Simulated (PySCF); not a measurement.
# C₂H₁₀BOP: core binding energies at several levels of theory, part 2 of 3

PySCF 2.14.0. Atoms count from 0.

## Step 5: Core-electron binding energies: PBE, X2C

The job: settings as JSON, then the geometry in Å.

```
{"job": {"kind": "xps", "xc": "PBE"}, "charge": 0, "multiplicity": 1}
C     -1.624458    -0.789856    -0.196706
O     -0.501390     0.044021    -0.455416
C     -0.795966     1.434947    -0.347002
B      0.882870    -0.450961     0.295989
P      2.348891     0.499613    -0.606557
H     -1.933092    -0.696217     0.857077
H     -1.313199    -1.819325    -0.400441
H     -2.445898    -0.494837    -0.865206
H     -1.089905     1.677419     0.686783
H     -1.604588     1.680124    -1.049925
H      0.120634     1.972926    -0.618206
H      0.734679    -0.081660     1.452834
H      0.844712    -1.655376     0.137624
H      2.962385    -0.578401    -1.310182
H      3.268344     0.476243     0.481171
```

Method: delta-SCF UKS PBE, pcX-2 on the ionised atom, pcseg-1 elsewhere, spin-free X2C.

Standard output:

```text
ground state, core basis on atom 0 (C), 155 functions
  cycle   1  E = -523.95473705  |g| = 4.07e-01
  cycle   2  E = -523.90409967  |g| = 6.14e-01
  cycle   3  E = -524.00268953  |g| = 1.42e-01
  cycle   4  E = -524.00673025  |g| = 4.02e-02
  cycle   5  E = -524.00708330  |g| = 1.02e-02
  cycle   6  E = -524.00711454  |g| = 2.37e-03
  cycle   7  E = -524.00711601  |g| = 5.65e-04
  cycle   8  E = -524.00711701  |g| = 1.12e-04
  E(ground) = -524.00698517 Eh
hole in C 1s of atom 0
  cycle   1  E = -512.71971288  |g| = 1.51e+00
  cycle   2  E = -508.75483397  |g| = 3.00e+00
  cycle   3  E = -512.94588552  |g| = 7.98e-01
  cycle   4  E = -513.14694246  |g| = 5.72e-01
  cycle   5  E = -513.23666660  |g| = 2.27e-01
  cycle   6  E = -513.26536572  |g| = 5.36e-02
  cycle   7  E = -513.26746283  |g| = 1.36e-02
  cycle   8  E = -513.26756763  |g| = 5.12e-03
  cycle   9  E = -513.26758537  |g| = 1.17e-03
  cycle  10  E = -513.26758620  |g| = 4.40e-04
  E(ion) = -513.26748037 Eh   <S^2> = 0.7631   hole on atom = 1.000   binding energy = 292.237 eV
ground state, core basis on atom 1 (O), 155 functions
  cycle   1  E = -524.03412980  |g| = 1.15e-01
  cycle   2  E = -524.03331906  |g| = 7.71e-02
  cycle   3  E = -524.03314476  |g| = 8.42e-02
  cycle   4  E = -524.03435503  |g| = 2.65e-03
  cycle   5  E = -524.03435517  |g| = 6.98e-04
  cycle   6  E = -524.03435614  |g| = 9.06e-05
  E(ground) = -524.03407470 Eh
hole in O 1s of atom 1
  cycle   1  E = -503.37141902  |g| = 2.26e+00
  cycle   2  E = -496.87931341  |g| = 3.61e+00
  cycle   3  E = -500.18631640  |g| = 1.85e+00
  cycle   4  E = -502.74822443  |g| = 1.15e+00
  cycle   5  E = -504.06797309  |g| = 4.93e-01
  cycle   6  E = -504.16974187  |g| = 2.09e-01
  cycle   7  E = -504.19237653  |g| = 1.16e-01
  cycle   8  E = -504.19987734  |g| = 4.60e-02
  cycle   9  E = -504.20119200  |g| = 9.81e-03
  cycle  10  E = -504.20124999  |g| = 3.13e-03
  cycle  11  E = -504.20125678  |g| = 1.15e-03
  cycle  12  E = -504.20125711  |g| = 1.63e-04
  E(ion) = -504.20093217 Eh   <S^2> = 0.7575   hole on atom = 1.000   binding energy = 539.687 eV
ground state, core basis on atom 3 (B), 155 functions
  cycle   1  E = -523.99978263  |g| = 8.00e-02
  cycle   2  E = -523.99792163  |g| = 1.17e-01
  cycle   3  E = -524.00025642  |g| = 2.62e-02
  cycle   4  E = -524.00036315  |g| = 8.13e-03
  cycle   5  E = -524.00038439  |g| = 9.89e-04
  cycle   6  E = -524.00038491  |g| = 1.70e-04
  E(ground) = -524.00031505 Eh
hole in B 1s of atom 3
  cycle   1  E = -516.43732640  |g| = 1.19e+00
  cycle   2  E = -514.23653808  |g| = 2.20e+00
  cycle   3  E = -516.70625590  |g| = 5.53e-01
  cycle   4  E = -516.80787494  |g| = 4.11e-01
  cycle   5  E = -516.86533901  |g| = 1.33e-01
  cycle   6  E = -516.87343401  |g| = 2.85e-02
  cycle   7  E = -516.87398255  |g| = 6.63e-03
  cycle   8  E = -516.87400600  |g| = 2.10e-03
  cycle   9  E = -516.87400987  |g| = 5.72e-04
  cycle  10  E = -516.87401035  |g| = 2.01e-04
  E(ion) = -516.87394839 Eh   <S^2> = 0.7653   hole on atom = 1.000   binding energy = 193.918 eV
ground state, core basis on atom 4 (P), 166 functions
  cycle   1  E = -524.10136850  |g| = 3.10e-01
  cycle   2  E = -524.10144034  |g| = 4.08e-02
  cycle   3  E = -524.10140133  |g| = 3.29e-02
  cycle   4  E = -524.10155730  |g| = 1.31e-02
  cycle   5  E = -524.10158813  |g| = 2.49e-03
  cycle   6  E = -524.10159114  |g| = 4.24e-04
  E(ground) = -524.10160971 Eh
hole in P 1s of atom 4
  cycle   1  E = -444.12472696  |g| = 4.79e+00
  cycle   2  E = -444.19478496  |g| = 2.34e+00
  cycle   3  E = -444.81308855  |g| = 8.94e-01
  cycle   4  E = -445.20587367  |g| = 3.32e-01
  cycle   5  E = -445.27112872  |g| = 8.03e-02
  cycle   6  E = -445.27365440  |g| = 4.07e-02
  cycle   7  E = -445.27424146  |g| = 1.69e-02
  cycle   8  E = -445.27435477  |g| = 2.58e-03
  cycle   9  E = -445.27435889  |g| = 6.71e-04
  cycle  10  E = -445.27435912  |g| = 9.89e-05
  E(ion) = -445.27437145 Eh   <S^2> = 0.7513   hole on atom = 1.000   binding energy = 2144.998 eV
hole in P 2p of atom 4
  cycle   1  E = -518.77236465  |g| = 1.38e+00
  cycle   2  E = -518.60562320  |g| = 1.27e+00
  cycle   3  E = -519.11842695  |g| = 2.33e-01
  cycle   4  E = -519.14954072  |g| = 9.55e-02
  cycle   5  E = -519.15445140  |g| = 3.34e-02
  cycle   6  E = -519.15494426  |g| = 1.04e-02
  cycle   7  E = -519.15498742  |g| = 1.93e-03
  cycle   8  E = -519.15498780  |g| = 8.28e-04
  cycle   9  E = -519.15498795  |g| = 1.23e-04
  E(ion) = -519.15498184 Eh   <S^2> = 0.7516   hole on atom = 1.002   binding energy = 134.605 eV
  2p3/2 = 134.387 eV   2p1/2 = 135.281 eV
```

Wall time 21 s (1 thread of Arm Neoverse V1, shared host); peak memory 0.7 GiB.

The holes in one table. −ε is the ground-state orbital energy:

| hole | stands for | environment | ΔSCF (eV; 2p as the shell's mean) | −ε (eV) | ⟨S²⟩ |
| --- | --- | --- | --- | --- | --- |
| C1s on C0 | C0, C2 | methyl carbon bonded to O | 292.24 | 271.3 | 0.763 |
| O1s on O1 | O1 | donor oxygen of a Lewis adduct | 539.69 | 513.3 | 0.758 |
| B1s on B3 | B3 | boron bonded to O, P, 2 H | 193.92 | 176.4 | 0.765 |
| P1s on P4 | P4 | phosphorus bonded to B, 2 H | 2145.00 | 2080.1 | 0.751 |
| P2p on P4 | P4 | phosphorus bonded to B, 2 H | 134.69 | 121.6 | 0.752 |

Each hole run stands for the others of its class of like atoms.

With the spin-orbit splitting: P4 2p3/2 134.39, 2p1/2 135.28 eV. The table gives each 2p level as the mean over the whole 2p shell (two parts 2p3/2, one part 2p1/2), which differs a little from the single hole in the log.

## Step 6: X-ray photoelectron lines: HF, X2C

The job, as its differences from that of step 5:

```diff
@@ -1,2 +1,2 @@
-{"job": {"kind": "xps", "xc": "PBE"}, "charge": 0, "multiplicity": 1}
+{"job": {"kind": "xps", "xc": "HF"}, "charge": 0, "multiplicity": 1}
 C     -1.624458    -0.789856    -0.196706
```

Level: delta-SCF UKS HF, pcX-2 on the ionised atom, pcseg-1 elsewhere, spin-free X2C.

Standard output:

```text
ground state, core basis on atom 0 (C), 155 functions
  cycle   1  E = -522.48947405  |g| = 4.73e-01
  cycle   2  E = -522.56213176  |g| = 1.70e-01
  cycle   3  E = -522.56987812  |g| = 4.76e-02
  cycle   4  E = -522.57083166  |g| = 1.07e-02
  cycle   5  E = -522.57087232  |g| = 4.45e-03
  cycle   6  E = -522.57088160  |g| = 8.87e-04
  cycle   7  E = -522.57088231  |g| = 2.17e-04
  E(ground) = -522.57088231 Eh
hole in C 1s of atom 0
  cycle   1  E = -511.24938893  |g| = 1.48e+00
  cycle   2  E = -511.60393183  |g| = 7.53e-01
  cycle   3  E = -511.78460411  |g| = 1.21e-01
  cycle   4  E = -511.79039547  |g| = 3.73e-02
  cycle   5  E = -511.79121644  |g| = 1.84e-02
  cycle   6  E = -511.79177005  |g| = 1.13e-02
  cycle   7  E = -511.79211737  |g| = 5.00e-03
  cycle   8  E = -511.79218723  |g| = 1.96e-03
  cycle   9  E = -511.79219639  |g| = 9.83e-04
  cycle  10  E = -511.79219872  |g| = 4.27e-04
  E(ion) = -511.79219872 Eh   <S^2> = 0.7949   hole on atom = 1.000   binding energy = 293.303 eV
ground state, core basis on atom 1 (O), 155 functions
  cycle   1  E = -522.60425104  |g| = 3.83e-02
  cycle   2  E = -522.60439284  |g| = 8.97e-03
  cycle   3  E = -522.60440490  |g| = 5.24e-03
  cycle   4  E = -522.60440954  |g| = 5.31e-04
  cycle   5  E = -522.60440967  |g| = 1.95e-04
  E(ground) = -522.60440967 Eh
hole in O 1s of atom 1
  cycle   1  E = -501.94039260  |g| = 2.21e+00
  cycle   2  E = -502.43000598  |g| = 1.22e+00
  cycle   3  E = -502.76400725  |g| = 1.19e-01
  cycle   4  E = -502.76835508  |g| = 2.25e-02
  cycle   5  E = -502.76876945  |g| = 1.12e-02
  cycle   6  E = -502.76891683  |g| = 4.51e-03
  cycle   7  E = -502.76894587  |g| = 1.05e-03
  cycle   8  E = -502.76894737  |g| = 2.77e-04
  E(ion) = -502.76894737 Eh   <S^2> = 0.7708   hole on atom = 1.000   binding energy = 539.750 eV
ground state, core basis on atom 3 (B), 155 functions
  cycle   1  E = -522.56478490  |g| = 4.81e-02
  cycle   2  E = -522.56503320  |g| = 3.00e-02
  cycle   3  E = -522.56518692  |g| = 2.73e-03
  cycle   4  E = -522.56518926  |g| = 5.68e-04
  cycle   5  E = -522.56518940  |g| = 1.87e-04
  E(ground) = -522.56518940 Eh
hole in B 1s of atom 3
  cycle   1  E = -514.98644626  |g| = 1.16e+00
  cycle   2  E = -515.27855981  |g| = 5.34e-01
  cycle   3  E = -515.40568725  |g| = 1.02e-01
  cycle   4  E = -515.41157711  |g| = 2.21e-02
  cycle   5  E = -515.41215922  |g| = 1.45e-02
  cycle   6  E = -515.41249688  |g| = 9.00e-03
  cycle   7  E = -515.41273795  |g| = 4.30e-03
  cycle   8  E = -515.41280366  |g| = 1.72e-03
  cycle   9  E = -515.41281360  |g| = 7.32e-04
  cycle  10  E = -515.41281531  |g| = 3.77e-04
  E(ion) = -515.41281531 Eh   <S^2> = 0.7930   hole on atom = 1.000   binding energy = 194.626 eV
ground state, core basis on atom 4 (P), 166 functions
  cycle   1  E = -522.66576031  |g| = 8.38e-02
  cycle   2  E = -522.66592172  |g| = 7.25e-03
  cycle   3  E = -522.66592992  |g| = 2.13e-03
  cycle   4  E = -522.66593110  |g| = 8.29e-04
  cycle   5  E = -522.66593137  |g| = 3.14e-04
  E(ground) = -522.66593137 Eh
hole in P 1s of atom 4
  cycle   1  E = -442.55921086  |g| = 4.68e+00
  cycle   2  E = -443.55582932  |g| = 1.07e+00
  cycle   3  E = -443.67157161  |g| = 9.80e-02
  cycle   4  E = -443.67409307  |g| = 1.62e-02
  cycle   5  E = -443.67423024  |g| = 4.64e-03
  cycle   6  E = -443.67426174  |g| = 2.47e-03
  cycle   7  E = -443.67427477  |g| = 1.48e-03
  cycle   8  E = -443.67428167  |g| = 7.07e-04
  cycle   9  E = -443.67428322  |g| = 3.19e-04
  E(ion) = -443.67428322 Eh   <S^2> = 0.7549   hole on atom = 1.000   binding energy = 2149.472 eV
hole in P 2p of atom 4
  cycle   1  E = -517.34241159  |g| = 1.34e+00
  cycle   2  E = -517.67341436  |g| = 4.64e-01
  cycle   3  E = -517.71331306  |g| = 2.79e-02
  cycle   4  E = -517.71383709  |g| = 1.01e-02
  cycle   5  E = -517.71395001  |g| = 4.88e-03
  cycle   6  E = -517.71399515  |g| = 2.32e-03
  cycle   7  E = -517.71400817  |g| = 1.18e-03
  cycle   8  E = -517.71401260  |g| = 5.12e-04
  cycle   9  E = -517.71401344  |g| = 1.77e-04
  E(ion) = -517.71401344 Eh   <S^2> = 0.7609   hole on atom = 1.002   binding energy = 134.749 eV
  2p3/2 = 134.478 eV   2p1/2 = 135.331 eV
```

Wall time 21 s (1 thread of Arm Neoverse V1, shared host); peak memory 0.64 GiB.

Binding energies by hole, beside the orbital energy of the ground state; the difference holds orbital relaxation and, for a density functional, its self-interaction error:

| hole | stands for | environment | ΔSCF (eV; 2p as the shell's mean) | −ε (eV) | ⟨S²⟩ |
| --- | --- | --- | --- | --- | --- |
| C1s on C0 | C0, C2 | methyl carbon bonded to O | 293.30 | 308.1 | 0.795 |
| O1s on O1 | O1 | donor oxygen of a Lewis adduct | 539.75 | 562.3 | 0.771 |
| B1s on B3 | B3 | boron bonded to O, P, 2 H | 194.63 | 206.2 | 0.793 |
| P1s on P4 | P4 | phosphorus bonded to B, 2 H | 2149.47 | 2179.8 | 0.755 |
| P2p on P4 | P4 | phosphorus bonded to B, 2 H | 134.76 | 144.9 | 0.761 |

Each hole run stands for the others of its class of like atoms.

With the spin-orbit splitting: P4 2p3/2 134.48, 2p1/2 135.33 eV. The table gives each 2p level as the mean over the whole 2p shell (two parts 2p3/2, one part 2p1/2), which differs a little from the single hole in the log.

## Step 7: Core-electron binding energies: SCAN, X2C

The job, as its differences from that of step 6:

```diff
@@ -1,2 +1,2 @@
-{"job": {"kind": "xps", "xc": "HF"}, "charge": 0, "multiplicity": 1}
+{"job": {"kind": "xps", "basis": "pcX-1"}, "charge": 0, "multiplicity": 1}
 C     -1.624458    -0.789856    -0.196706
```

With the program's defaults for keys left out, this is: delta-SCF UKS SCAN, pcX-1 on the ionised atom, pcseg-1 elsewhere, spin-free X2C.

Standard output:

```text
ground state, core basis on atom 0 (C), 134 functions
  cycle   1  E = -524.27500972  |g| = 3.67e-01
  cycle   2  E = -524.26057582  |g| = 4.61e-01
  cycle   3  E = -524.31427262  |g| = 1.17e-01
  cycle   4  E = -524.31695563  |g| = 3.07e-02
  cycle   5  E = -524.31716881  |g| = 8.35e-03
  cycle   6  E = -524.31718859  |g| = 1.95e-03
  cycle   7  E = -524.31718979  |g| = 6.01e-04
  cycle   8  E = -524.31719127  |g| = 1.56e-04
  E(ground) = -524.34621234 Eh
hole in C 1s of atom 0
  cycle   1  E = -512.99400391  |g| = 1.49e+00
  cycle   2  E = -510.36120449  |g| = 2.46e+00
  cycle   3  E = -513.18837448  |g| = 8.61e-01
  cycle   4  E = -513.46874876  |g| = 4.32e-01
  cycle   5  E = -513.53172407  |g| = 1.58e-01
  cycle   6  E = -513.54056829  |g| = 4.72e-02
  cycle   7  E = -513.54204514  |g| = 8.32e-03
  cycle   8  E = -513.54210227  |g| = 3.12e-03
  cycle   9  E = -513.54211369  |g| = 1.78e-03
  cycle  10  E = -513.54211718  |g| = 9.70e-04
  cycle  11  E = -513.54211657  |g| = 3.53e-04
  E(ion) = -513.57038144 Eh   <S^2> = 0.7739   hole on atom = 1.000   binding energy = 293.225 eV
ground state, core basis on atom 1 (O), 134 functions
  cycle   1  E = -524.32008698  |g| = 4.05e-02
  cycle   2  E = -524.31989668  |g| = 4.45e-02
  cycle   3  E = -524.32040848  |g| = 3.89e-03
  cycle   4  E = -524.32041181  |g| = 1.41e-03
  cycle   5  E = -524.32041428  |g| = 2.24e-04
  E(ground) = -524.34744399 Eh
hole in O 1s of atom 1
  cycle   1  E = -503.62689676  |g| = 2.23e+00
  cycle   2  E = -501.37999416  |g| = 2.71e+00
  cycle   3  E = -504.04490220  |g| = 8.50e-01
  cycle   4  E = -504.41242802  |g| = 2.61e-01
  cycle   5  E = -504.44023477  |g| = 1.16e-01
  cycle   6  E = -504.44700635  |g| = 2.55e-02
  cycle   7  E = -504.44745112  |g| = 8.26e-03
  cycle   8  E = -504.44748885  |g| = 1.60e-03
  cycle   9  E = -504.44749070  |g| = 4.43e-04
  E(ion) = -504.47583840 Eh   <S^2> = 0.7628   hole on atom = 1.000   binding energy = 540.734 eV
ground state, core basis on atom 3 (B), 134 functions
  cycle   1  E = -524.31656817  |g| = 2.86e-02
  cycle   2  E = -524.31644719  |g| = 3.17e-02
  cycle   3  E = -524.31665447  |g| = 9.31e-03
  cycle   4  E = -524.31666651  |g| = 3.51e-03
  cycle   5  E = -524.31667195  |g| = 3.87e-04
  E(ground) = -524.34785692 Eh
hole in B 1s of atom 3
  cycle   1  E = -516.73847969  |g| = 1.17e+00
  cycle   2  E = -515.07012812  |g| = 1.95e+00
  cycle   3  E = -517.02749426  |g| = 4.86e-01
  cycle   4  E = -517.12136516  |g| = 3.24e-01
  cycle   5  E = -517.15770473  |g| = 1.09e-01
  cycle   6  E = -517.16291770  |g| = 2.16e-02
  cycle   7  E = -517.16318993  |g| = 6.90e-03
  cycle   8  E = -517.16322124  |g| = 2.81e-03
  cycle   9  E = -517.16322648  |g| = 9.12e-04
  cycle  10  E = -517.16322765  |g| = 4.86e-04
  E(ion) = -517.19481373 Eh   <S^2> = 0.7723   hole on atom = 1.000   binding energy = 194.644 eV
ground state, core basis on atom 4 (P), 146 functions
  cycle   1  E = -524.43337211  |g| = 2.13e-01
  cycle   2  E = -524.43340347  |g| = 2.70e-02
  cycle   3  E = -524.43334468  |g| = 3.22e-02
  cycle   4  E = -524.43363876  |g| = 3.92e-03
  cycle   5  E = -524.43364029  |g| = 3.15e-03
  cycle   6  E = -524.43364323  |g| = 2.51e-04
  E(ground) = -524.43195322 Eh
hole in P 1s of atom 4
  cycle   1  E = -444.32636134  |g| = 4.71e+00
  cycle   2  E = -444.72135642  |g| = 2.04e+00
  cycle   3  E = -445.23249029  |g| = 6.67e-01
  cycle   4  E = -445.43978705  |g| = 2.23e-01
  cycle   5  E = -445.46860835  |g| = 3.79e-02
  cycle   6  E = -445.46917572  |g| = 1.91e-02
  cycle   7  E = -445.46932584  |g| = 8.29e-03
  cycle   8  E = -445.46935139  |g| = 3.16e-03
  cycle   9  E = -445.46935451  |g| = 8.95e-04
  cycle  10  E = -445.46935525  |g| = 1.51e-04
  E(ion) = -445.46964034 Eh   <S^2> = 0.7519   hole on atom = 1.000   binding energy = 2148.674 eV
hole in P 2p of atom 4
  cycle   1  E = -519.06086894  |g| = 1.38e+00
  cycle   2  E = -519.06425897  |g| = 1.09e+00
  cycle   3  E = -519.42277168  |g| = 1.88e-01
  cycle   4  E = -519.44244499  |g| = 6.55e-02
  cycle   5  E = -519.44489130  |g| = 1.91e-02
  cycle   6  E = -519.44504122  |g| = 9.75e-03
  cycle   7  E = -519.44508038  |g| = 4.67e-03
  cycle   8  E = -519.44508807  |g| = 1.52e-03
  cycle   9  E = -519.44509103  |g| = 6.63e-04
  cycle  10  E = -519.44509195  |g| = 1.66e-04
  E(ion) = -519.45434858 Eh   <S^2> = 0.7534   hole on atom = 1.002   binding energy = 135.448 eV
  2p3/2 = 135.235 eV   2p1/2 = 136.125 eV
```

Run time: 29 s. Hardware: 1 thread of Arm Neoverse V1, shared host; peak memory 0.54 GiB.

The holes in one table. −ε is the ground-state orbital energy:

| hole | stands for | environment | ΔSCF (eV; 2p as the shell's mean) | −ε (eV) | ⟨S²⟩ |
| --- | --- | --- | --- | --- | --- |
| C1s on C0 | C0, C2 | methyl carbon bonded to O | 293.23 | 275.8 | 0.774 |
| O1s on O1 | O1 | donor oxygen of a Lewis adduct | 540.73 | 519.1 | 0.763 |
| B1s on B3 | B3 | boron bonded to O, P, 2 H | 194.64 | 179.3 | 0.772 |
| P1s on P4 | P4 | phosphorus bonded to B, 2 H | 2148.67 | 2091.3 | 0.752 |
| P2p on P4 | P4 | phosphorus bonded to B, 2 H | 135.53 | 124.4 | 0.753 |

Each hole run stands for the others of its class of like atoms.

With the spin-orbit splitting: P4 2p3/2 135.24, 2p1/2 136.12 eV. The table gives each 2p level as the mean over the whole 2p shell (two parts 2p3/2, one part 2p1/2), which differs a little from the single hole in the log.

[end of part 2 of 3]
